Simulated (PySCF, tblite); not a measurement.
**C6H10FGeN: geometry, infrared bands and NMR shifts**

Aim: predict the infrared bands and NMR shifts of C6H10FGeN (`[CH3][GeH2][CH2]/C=C\[C@@H](F)C#N`).

The runs use tblite 0.8.0 and PySCF 2.14.0, with density-fitted response routines of our own; the level of theory stands in each step. All values are computed, except where a source is named. Atoms count from 0, in the outputs and in this text.

**1. The starting structure**

19 atoms, charge 0, multiplicity 1; geometry from: force field or distance geometry start.

Bonds of the start (Å): C0–Ge1 1.94, Ge1–C2 1.95, C2–C3 1.49, C3–C4 1.33, C4–C5 1.47, C5–F6 1.39, C5–C7 1.46, C7–N8 1.14, C0–H9 1.12, C0–H10 1.10, C0–H11 1.11, Ge1–H12 1.53, Ge1–H13 1.54, C2–H14 1.09, C2–H15 1.10, C3–H16 1.08, C4–H17 1.11, C5–H18 1.12.

**2. Optimising the geometry with GFN2-xTB**

Job settings and geometry (Å):

```
{"job": {"kind": "relax", "xc": "GFN2-xTB", "basis": "xTB"}, "charge": 0, "multiplicity": 1}
C      3.264000     0.624200     0.248200
Ge     1.709600    -0.515700     0.027700
C      0.057900     0.502600    -0.155900
C     -0.856000    -0.407800    -0.908900
C     -2.003700    -0.817200    -0.380500
C     -2.492500    -0.395000     0.940900
F     -1.696100    -0.864300     1.983300
C     -2.719900     1.036200     1.083200
N     -2.906100     2.156600     1.169700
H      4.142700    -0.032800     0.046700
H      3.330300     1.054900     1.254500
H      3.313500     1.431200    -0.511500
H      1.886500    -1.309700    -1.270100
H      1.588000    -1.536200     1.177200
H     -0.288600     0.798400     0.838900
H      0.273600     1.438600    -0.701100
H     -0.525700    -0.742300    -1.884000
H     -2.608500    -1.501700    -1.005000
H     -3.478700    -0.910800     1.069600
```

Launch:

```console
$ OMP_NUM_THREADS=1 python probes_run.py task.json out
```

The driver reads the jobs from task.json and runs them one after another.

Log:

```text
step      E/eV     max force
  0    -746.22436    2.034
  1    -746.33773    1.417
  2    -746.32291    4.018
  3    -746.39119    0.504
  4    -746.40918    0.475
  5    -746.43274    0.598
  6    -746.44446    0.255
  7    -746.45567    0.277
  8    -746.46505    0.431
  9    -746.47249    0.299
 10    -746.47690    0.153
 11    -746.48049    0.159
 12    -746.48386    0.239
 13    -746.48672    0.211
 14    -746.48896    0.129
 15    -746.49108    0.158
 16    -746.49375    0.203
 17    -746.49691    0.185
 18    -746.49976    0.116
 19    -746.50182    0.117
 20    -746.50350    0.143
 21    -746.50520    0.130
 22    -746.50678    0.102
 23    -746.50799    0.071
 24    -746.50892    0.072
 25    -746.50974    0.096
 26    -746.51057    0.098
 27    -746.51140    0.100
 28    -746.51233    0.097
 29    -746.51355    0.095
 30    -746.51519    0.113
 31    -746.51729    0.137
 32    -746.51979    0.142
 33    -746.52260    0.109
 34    -746.52549    0.123
 35    -746.52824    0.117
 36    -746.53081    0.127
 37    -746.53351    0.126
 38    -746.53686    0.140
 39    -746.54052    0.136
 40    -746.54377    0.120
 41    -746.54636    0.121
 42    -746.54819    0.126
 43    -746.54986    0.179
 44    -746.55205    0.110
 45    -746.55528    0.094
 46    -746.55657    0.137
 47    -746.55991    0.117
 48    -746.56370    0.183
 49    -746.56766    0.150
 50    -746.57056    0.156
 51    -746.57337    0.169
 52    -746.57592    0.157
 53    -746.57899    0.111
 54    -746.58178    0.086
 55    -746.58360    0.087
 56    -746.58427    0.080
 57    -746.58637    0.075
 58    -746.58758    0.066
 59    -746.58849    0.070
 60    -746.58910    0.061
 61    -746.58985    0.055
 62    -746.59060    0.071
 63    -746.59125    0.070
 64    -746.59168    0.052
 65    -746.59203    0.042
 66    -746.59247    0.048
 67    -746.59306    0.071
 68    -746.59376    0.081
 69    -746.59447    0.065
 70    -746.59507    0.057
 71    -746.59558    0.068
 72    -746.59603    0.065
 73    -746.59639    0.040
 74    -746.59663    0.032
 75    -746.59678    0.026
 76    -746.59689    0.028
 77    -746.59700    0.028
 78    -746.59711    0.024
 79    -746.59722    0.029
 80    -746.59732    0.028
 81    -746.59741    0.024
 82    -746.59747    0.020
 83    -746.59752    0.017
 84    -746.59757    0.015
 85    -746.59761    0.016
 86    -746.59765    0.021
 87    -746.59771    0.025
 88    -746.59777    0.023
 89    -746.59784    0.024
 90    -746.59793    0.033
 91    -746.59805    0.038
 92    -746.59821    0.034
 93    -746.59836    0.028
 94    -746.59848    0.030
 95    -746.59861    0.030
 96    -746.59879    0.050
 97    -746.59905    0.068
 98    -746.59936    0.062
 99    -746.59962    0.034
100    -746.59979    0.037
101    -746.59994    0.040
102    -746.60015    0.047
103    -746.60041    0.043
104    -746.60066    0.032
105    -746.60086    0.046
106    -746.60107    0.059
107    -746.60136    0.063
108    -746.60179    0.045
109    -746.60198    0.070
110    -746.60214    0.036
111    -746.60228    0.040
112    -746.60249    0.045
113    -746.60265    0.031
114    -746.60280    0.027
115    -746.60290    0.026
116    -746.60299    0.024
117    -746.60316    0.029
118    -746.60336    0.030
119    -746.60348    0.027
120    -746.60359    0.029
121    -746.60373    0.029
122    -746.60392    0.039
123    -746.60414    0.048
124    -746.60431    0.047
125    -746.60454    0.043
126    -746.60478    0.040
127    -746.60551    0.059
128    -746.60604    0.066
129    -746.60675    0.066
130    -746.60719    0.041
131    -746.60751    0.034
132    -746.60769    0.046
133    -746.60789    0.037
134    -746.60816    0.031
135    -746.60866    0.041
136    -746.60904    0.052
137    -746.60993    0.076
138    -746.61103    0.110
139    -746.61286    0.122
140    -746.61513    0.129
141    -746.61574    0.282
142    -746.61891    0.262
143    -746.62230    0.105
144    -746.62528    0.107
145    -746.62818    0.213
146    -746.63293    0.106
147    -746.63624    0.102
148    -746.63800    0.313
149    -746.64333    0.113
150    -746.64507    0.092
151    -746.64775    0.126
152    -746.64876    0.070
153    -746.64941    0.086
154    -746.64986    0.048
155    -746.65029    0.036
156    -746.65063    0.052
157    -746.65090    0.037
158    -746.65118    0.047
159    -746.65141    0.036
160    -746.65167    0.036
161    -746.65197    0.037
162    -746.65223    0.039
163    -746.65246    0.043
164    -746.65272    0.042
165    -746.65307    0.035
166    -746.65349    0.048
167    -746.65396    0.054
168    -746.65428    0.050
169    -746.65463    0.037
170    -746.65488    0.030
171    -746.65512    0.023
172    -746.65519    0.018
173    -746.65530    0.022
174    -746.65537    0.020
175    -746.65543    0.013
176    -746.65546    0.008
```

Along the way: (not every step is listed) (the energy doesn't fall at every step)

```
step  energy from step 0 (eV)  largest force (eV/Å)
   0                   0.0000                2.0335
   1                  -0.1134                1.4174
   2                  -0.0985                4.0175
   3                  -0.1668                0.5042
   4                  -0.1848                0.4752
   5                  -0.2084                0.5985
   6                  -0.2201                0.2547
   7                  -0.2313                0.2767
   8                  -0.2407                0.4306
  24                  -0.2846                0.0722
  40                  -0.3194                0.1202
  56                  -0.3599                0.0799
  72                  -0.3717                0.0652
  88                  -0.3734                0.0230
 104                  -0.3763                0.0323
 120                  -0.3792                0.0291
 136                  -0.3847                0.0517
 152                  -0.4244                0.0700
 168                  -0.4299                0.0505
 171                  -0.4308                0.0233
 172                  -0.4308                0.0177
 173                  -0.4309                0.0219
 174                  -0.4310                0.0202
 175                  -0.4311                0.0127
 176                  -0.4311                0.0082
```

Close pairs (by a distance rule), those that changed most:

```
   bond  before (Å)  after (Å)  change (Å)
 Ge1–C2       1.949      2.013      +0.064
Ge1–H13       1.542      1.502      -0.039
  C4–C5       1.471      1.506      +0.035
  C0–H9       1.116      1.086      -0.029
 C4–H17       1.106      1.078      -0.028
 C0–Ge1       1.940      1.966      +0.026
 C0–H11       1.109      1.087      -0.022
 C5–H18       1.120      1.098      -0.022
```

The end geometry stands in the next job.

**3. Harmonic vibrations with GFN2-xTB**

Job settings and geometry (Å):

```
{"job": {"kind": "ir", "xc": "GFN2-xTB", "basis": "xTB"}, "charge": 0, "multiplicity": 1}
C      2.613004     0.460828     0.987506
Ge     1.619709    -0.573522    -0.358058
C      0.030333     0.461425    -1.032796
C     -1.144509    -0.415271    -1.194359
C     -1.969945    -0.768143    -0.213251
C     -1.791577    -0.287549     1.202455
F     -0.470449    -0.448403     1.623395
C     -2.157794     1.116274     1.291537
N     -2.473845     2.213715     1.325556
H      3.503762    -0.074844     1.302358
H      1.994599     0.643294     1.860579
H      2.920138     1.418239     0.574277
H      2.514706    -0.859917    -1.545811
H      1.191071    -1.922168     0.146800
H     -0.168787     1.254250    -0.311284
H      0.294893     0.923669    -1.982211
H     -1.305220    -0.837118    -2.177401
H     -2.804939    -1.429106    -0.382544
H     -2.404953    -0.866403     1.906119
```

Log:

```text
mode    cm-1     km/mol
  1      42.6      2.76
  2      74.5      1.80
  3      86.2      0.51
  4     113.0      1.03
  5     126.9      0.97
  6     147.7      2.21
  7     175.9      8.38
  8     219.1      4.48
  9     241.5      6.47
 10     336.7      7.84
 11     417.0      4.60
 12     439.7     32.38
 13     496.0     16.58
 14     552.8     52.59
 15     572.1      3.02
 16     586.4     20.37
 17     594.2     58.09
 18     655.4    115.55
 19     712.5     38.11
 20     757.9     26.74
 21     804.8    174.78
 22     815.4     94.37
 23     829.9     72.73
 24     868.5     33.64
 25     874.8    136.81
 26     901.3      0.23
 27     978.4     15.25
 28    1006.7     41.03
 29    1067.1     36.59
 30    1133.0     13.94
 31    1162.2     88.22
 32    1207.4      2.11
 33    1240.6      7.36
 34    1244.3      6.21
 35    1323.4      4.19
 36    1333.7     22.55
 37    1454.8      0.29
 38    1458.8      0.33
 39    1465.5      0.87
 40    1678.7     65.36
 41    1907.2    374.95
 42    1999.4    454.56
 43    2400.8    142.97
 44    2902.7     10.30
 45    2972.0     20.35
 46    2991.1     25.99
 47    3013.8     22.77
 48    3025.5     19.94
 49    3036.6     20.31
 50    3058.8     30.00
 51    3097.9     27.00
```

Which atoms move in the most intense modes:

```
cm⁻¹  km/mol                                 atoms
 655   115.5                    H13 41 %, H12 26 %
 805   174.8  H9 31 %, H11 22 %, C0 14 %, H13 10 %
 815    94.4  C2 16 %, H15 16 %, H14 15 %, C4 10 %
 875   136.8                    H13 44 %, H12 41 %
1162    88.2           H15 44 %, H14 31 %, C2 20 %
1907   374.9                    H12 88 %, H13 11 %
1999   454.6                    H13 88 %, H12 11 %
2401   143.0                      C7 59 %, N8 40 %
```

**4. Shielding tensors: PBE0/pcSseg-1**

Settings changed since step 3:

```diff
@@ -1,2 +1,2 @@
-{"job": {"kind": "ir", "xc": "GFN2-xTB", "basis": "xTB"}, "charge": 0, "multiplicity": 1}
+{"job": {"kind": "nmr", "xc": "PBE0", "basis": "pcSseg-1"}, "charge": 0, "multiplicity": 1}
 C      2.613004     0.460828     0.987506
```

Level: GIAO PBE0/pcSseg-1 NMR shielding, non-relativistic, gas phase.

Log:

```text
coarse grid: 73640 points
cycle   1  E = -2465.0902743368  dE =  3.587e-01  |g| = 1.086e+00  |ddm| = 4.024e+00
cycle   2  E = -2464.8610021824  dE =  2.293e-01  |g| = 1.497e+00  |ddm| = 1.544e+00
cycle   3  E = -2465.1944223286  dE = -3.334e-01  |g| = 4.314e-01  |ddm| = 1.144e+00
cycle   4  E = -2465.2312198220  dE = -3.680e-02  |g| = 1.009e-01  |ddm| = 3.046e-01
cycle   5  E = -2465.2329938748  dE = -1.774e-03  |g| = 2.838e-02  |ddm| = 8.190e-02
cycle   6  E = -2465.2331168040  dE = -1.229e-04  |g| = 6.082e-03  |ddm| = 2.205e-02
cycle   7  E = -2465.2331228272  dE = -6.023e-06  |g| = 1.602e-03  |ddm| = 6.170e-03
final grid: 156608 points
cycle   8  E = -2465.2330805112  dE =  8.741e-07  |g| = 2.556e-03  |ddm| = 4.261e-03
cycle   9  E = -2465.2330769592  dE =  3.552e-06  |g| = 4.530e-03  |ddm| = 5.779e-03
cycle  10  E = -2465.2330821663  dE = -5.207e-06  |g| = 3.408e-04  |ddm| = 3.700e-03
cycle  11  E = -2465.2330821894  dE = -2.306e-08  |g| = 1.304e-04  |ddm| = 2.822e-04
cycle  12  E = -2465.2330821928  dE = -3.456e-09  |g| = 2.114e-05  |ddm| = 9.608e-05
cycle  13  E = -2465.2330821929  dE = -7.276e-11  |g| = 3.755e-06  |ddm| = 1.498e-05
converged SCF energy = -2465.2330821929

GIAO shielding tensors (ppm)
atom      isotropic    diamagn.    paramagn.     s11        s22        s33       span
  0 C      192.583     251.388     -58.804    184.644    193.572    199.534     14.890
  1 Ge    1424.979    2756.400   -1331.421   1307.517   1415.655   1551.765    244.248
  2 C      165.371     253.215     -87.845    143.111    173.948    179.054     35.942
  3 C       30.813     255.668    -224.855    -95.615     24.140    163.914    259.529
  4 C       65.840     256.414    -190.575    -33.329     84.180    146.668    179.997
  5 C      108.414     238.239    -129.825     71.370     96.177    157.694     86.324
  6 F      381.899     481.664     -99.765    326.189    379.483    440.024    113.835
  7 C       66.486     262.553    -196.066    -50.579    -44.826    294.863    345.442
  8 N      -45.688     338.840    -384.528   -221.964   -174.177    259.078    481.042
  9 H       31.515      28.391       3.123     26.062     27.573     40.908     14.846
 10 H       30.939      32.191      -1.252     24.700     30.272     37.846     13.146
 11 H       31.358      30.284       1.074     26.401     28.333     39.341     12.941
 12 H       27.418      30.189      -2.771     20.579     22.437     39.236     18.657
 13 H       27.946      30.823      -2.877     21.585     24.316     37.939     16.354
 14 H       29.103      34.988      -5.884     25.571     27.711     34.028      8.457
 15 H       29.694      32.008      -2.314     25.122     27.332     36.627     11.505
 16 H       24.728      31.023      -6.295     22.472     24.167     27.546      5.074
 17 H       26.090      30.380      -4.290     23.772     26.086     28.410      4.638
 18 H       26.111      25.758       0.353     22.906     23.989     31.438      8.532
```

Wall time 3.3 min (1 thread of Intel Xeon at 2.50GHz, shared host); peak memory 1.1 GiB.

The references, computed at this level on geometries of the same kind, shield at (ppm): ¹H TMS 31.72, ¹³C TMS 186.9, ¹⁹F CFCl3 170.9, ¹⁵N NH3 267.7, ⁷³Ge GeMe4 1331. Their shielding less the atom's gives the shift. The references are single molecules in the gas phase, so shifts against H2O, NH3, PH3, H3PO4 or CFCl3 are not on the usual liquid scales and can be off by tens of ppm. Atoms listed in one row are averaged.

```
       atoms                                  environment  σ (ppm)  δ (ppm)
          C3                                    alkene CH     30.8    156.1
          C4                                    alkene CH     65.8    121.1
          C7                               nitrile carbon     66.5    120.4
          C5                   allylic sp3 CH bonded to F    108.4     78.5
          C2                 allylic sp3 CH2 bonded to Ge    165.4     21.6
          C0                   methyl carbon bonded to Ge    192.6     -5.7
         H16                     hydrogen on an alkene CH    24.73     6.99
         H17                     hydrogen on an alkene CH    26.09     5.63
         H18    hydrogen on an allylic sp3 CH bonded to F    26.11     5.61
         H12        hydrogen on a germanium bonded to 2 C    27.42     4.30
         H13        hydrogen on a germanium bonded to 2 C    27.95     3.77
         H14  hydrogen on an allylic sp3 CH2 bonded to Ge    29.10     2.61
         H15  hydrogen on an allylic sp3 CH2 bonded to Ge    29.69     2.02
H9, H10, H11     hydrogen on a methyl carbon bonded to Ge    31.27     0.45
         Ge1                 germanium bonded to 2 C, 2 H     1425      -94
          F6                    fluorine on an sp3 carbon    381.9   -211.0
          N8                             nitrile nitrogen    -45.7    313.4
```

Charges from the same density, by scheme (e):

```
atoms  Mulliken    IAO  Hirshfeld  ESP fit
   C0     -0.55  -0.68      -0.20    -0.60
  Ge1      0.39   0.66       0.34     0.52
   C2     -0.45  -0.51      -0.15    -0.25
   C3     -0.12  -0.09      -0.02    -0.15
   C4     -0.16  -0.22      -0.08    -0.31
   C5      0.21   0.14       0.09     0.23
   F6     -0.32  -0.31      -0.06    -0.21
   C7      0.09   0.12       0.08     0.28
   N8     -0.23  -0.22      -0.20    -0.41
```

Mayer bond orders: C0–Ge1 1.01, Ge1–C2 0.86, C2–C3 1.08, C3–C4 1.86, C4–C5 1.03, C5–F6 0.85, C5–C7 0.97, C7–N8 3.01.

The fields below are evaluated on a grid from the run's orbitals.

Frontier orbitals at PBE0/pcSseg-1, with the share of their density that lies nearest to each atom:

```
orbital  energy (eV)                    lies on
   HOMO        -7.44  C4 33 %; C3 17 %; C2 13 %
   LUMO        -1.09  C3 22 %; C4 14 %; N8 13 %
```

ELF in a plane through or near 6 of the atoms.

Ten even steps from '0' (0.00) to '9' (1.00):
```
0000000000000000000000000000
0000000000000000000000000000
0000000000000000000000000000
0000000000000000000000000000
0000000157610000000000000000
0000000399940021001000000000
0000264599940375134300000000
0001799689920587446510000000
0002899527510376410310000000
0000477687321010389620000000
0000012452422100353554100000
0000000325461325855698600000
0000027982213235674588500000
0000079999522025641033100000
0000079999710017984000000000
0000029999600007996000000000
0000000354100002662000000000
0000000000000000000000000000
0000000000000000000000000000
0000000000000000000000000000
```
The map spans 12.2 Å across and 10.1 Å up, centred on the molecule. Atoms in the plane (x, y in Å): Ge1 (-1.6, -0.7), C4 (2.0, -0.6), C5 (1.8, 0.9), H9 (-3.5, 0.9), H10 (-2.0, 1.8), H12 (-2.5, -2.0).

On the surface of density 0.002 e/bohr³ the electrostatic potential runs from -1.56 V near N8 to 1.56 V near H18.

**5. What came out**

```
                                                              quantity                                               value
                             strongest single infrared mode (GFN2-xTB)                               1999 cm⁻¹, 455 km/mol
                                          zero-point energy (GFN2-xTB)                                       86.6 kcal/mol
                                ¹³C shifts against TMS (PBE0/pcSseg-1)           156.1, 121.1, 120.4, 78.5, 21.6, -5.7 ppm
¹H shifts against TMS (PBE0/pcSseg-1, means over atoms taken as alike)  6.99, 5.63, 5.61, 4.30, 3.77, 2.61, 2.02, 0.45 ppm
                             ⁷³Ge shifts against GeMe4 (PBE0/pcSseg-1)                                             -94 ppm
                              ¹⁹F shifts against CFCl3 (PBE0/pcSseg-1)                                          -211.0 ppm
                                ¹⁵N shifts against NH3 (PBE0/pcSseg-1)                                           313.4 ppm
                                 surface potential, least and greatest                                  -1.56 V and 1.56 V
```

Over 176 steps the energy fell by 0.431 eV; of the close pairs, Ge1–C2 changed most, 1.949 to 2.013 Å. All 51 modes are real, so the xTB geometry is a minimum. The strongest single mode, at 1999 cm⁻¹, moves mainly H13. GFN2-xTB is a fitted tight-binding method: band positions and strengths are rough. Its intensities can rank the bands wrongly. At PBE0/pcSseg-1: Shielding is most anisotropic at N8 (span 481 ppm, paramagnetic term -385 ppm). At PBE0/pcSseg-1, counted by nearest atom on the grid, the HOMO lies on C4 33 %; C3 17 %, the LUMO on C3 22 %; C4 14 %. Spin-orbit coupling is left out, which matters for shieldings and couplings at and beside the heavy atoms.
